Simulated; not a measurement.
# Hf2TaN3: one candidate of a structure search, part 4 of 4

Aim: relax a trial structure of Hf2TaN3 and see where it ends.

DFT PBE, scalar-relativistic, plane waves, PAW. Earlier steps stand in the parts before.

**7. Changing settings: chi_scale 0.3**

input.yaml reads:

```yaml
crystal:
  lattice:
    - [3.4001542838, 0.0, 0.0]
    - [-1.7000771419, 2.9446199865, 0.0]
    - [0.0, 0.0, 9.7019989973]
  atoms:
    - { symbol: Hf, position: [0.0, 0.0, 0.2074410174] }
    - { symbol: Hf, position: [0.0, 0.0, 0.7925589826] }
    - { symbol: Ta, position: [0.0, 0.0, 0.5] }
    - { symbol: "N", position: [0.3333333333, 0.6666666667, 0.0] }
    - { symbol: "N", position: [0.6666666667, 0.3333333333, 0.0] }
    - { symbol: "N", position: [0.0, 0.0, 0.0] }
basis:
  ecutwfc: 420
kpoints:
  mp_grid: { grid: [12, 12, 4] }
hamiltonian:
  xc: pbe
scf:
  occupations: { method: gaussian, width: 0.1 }
  initial_density: { chi_scale: 0.3 }
output:
  forces: true
  eigenvalues: true
  stress: true
```

Started as:

```console
> dft run input.yaml --threads 1 --pin off --max-ram 2560MiB --backend cpu --events-out ev --progress --plain --runs-dir out
```

The log of the run, shortened:

```text
Warning: RAYON_NUM_THREADS=1 ignored (pool sized by the plan → 1); use --threads N
[...]
Pseudopotentials: kind: paw
Pseudopotential: Hf, paw, valence charge 26, recommended cutoff 420 eV (normal), Hf.paw
Pseudopotential: Ta, paw, valence charge 13, recommended cutoff 420 eV (normal), Ta.paw
Pseudopotential: N, paw, valence charge 5, recommended cutoff 420 eV (normal), N.paw
Functional definition: PBE
[...]
Crystal: 6 atoms, lattice volume = 97.138 Å³
[...]
  atom   3  Ta    -0.00000000    -0.00000000     0.00000000
  atom   4  N     -0.00000000     0.00000000     0.00000000
  atom   5  N     -0.00000000    -0.00000000     0.00000000
  atom   6  N     -0.00000000     0.00000000     0.00000000
[...]
--- Stress (GPa, compression-positive) ---
        0.006231      -0.000000       0.000000
       -0.000000       0.006231       0.000000
        0.000000       0.000000       0.006037
  P = ⅓ Tr σ = 0.0062 GPa (0.062 kbar)
--- Band table (eV; the first three rows and the last of 57) ---
[...]
```

Run time: 21 s. Hardware: 1 thread of Intel Xeon 6975P-C (Granite Rapids), shared host; peak memory 0.52 GiB.

| run | ending | energy change | pressure (GPa) | gap (eV) | force (eV/Å) | cycles | time |
| --- | --- | --- | --- | --- | --- | --- | --- |
| step 6 | converged | 0 | 0.0 | 0.00 | 0.00 | - | 69 s |
| variant | converged | 0.0 meV/atom | 0.0 | 0.00 | 0.00 | 15 | 21 s |

Same state: the changed start leaves the energy within 0.5 meV/atom.

**8. Summary of results**

What follows sums up all 4 parts. Changes of volume or cell count from the first structure of part 1.

| quantity | value |
| --- | --- |
| symmetry at the end (tolerance 0.05 Å) | space group P6/mmm (No. 191) |
| conventional cell | a = 3.400 Å, b = 3.400 Å, c = 9.702 Å, α = 90.00°, β = 90.00°, γ = 120.00° |
| volume | 16.19 Å³/atom |
| energy over the elements (uncorrected; H, N, O, F and Cl as molecules) | +1.87 eV/atom |
| gap on the mesh | none (metal) |

**Reading.** The space group P6/mmm (No. 191) is kept, and the volume per atom shrinks by 1.6 % from the first guess. The formation energy is positive, so the separate elements lie lower. No finished test with a distortion of lower symmetry is shown, so the end may be a saddle point. The runs treat Hf, Ta without spin-orbit coupling. Where forces pass 15 eV/Å atoms stand far too close, the PAW spheres overlap strongly and those numbers are rough. Other magnetic orders were not searched.
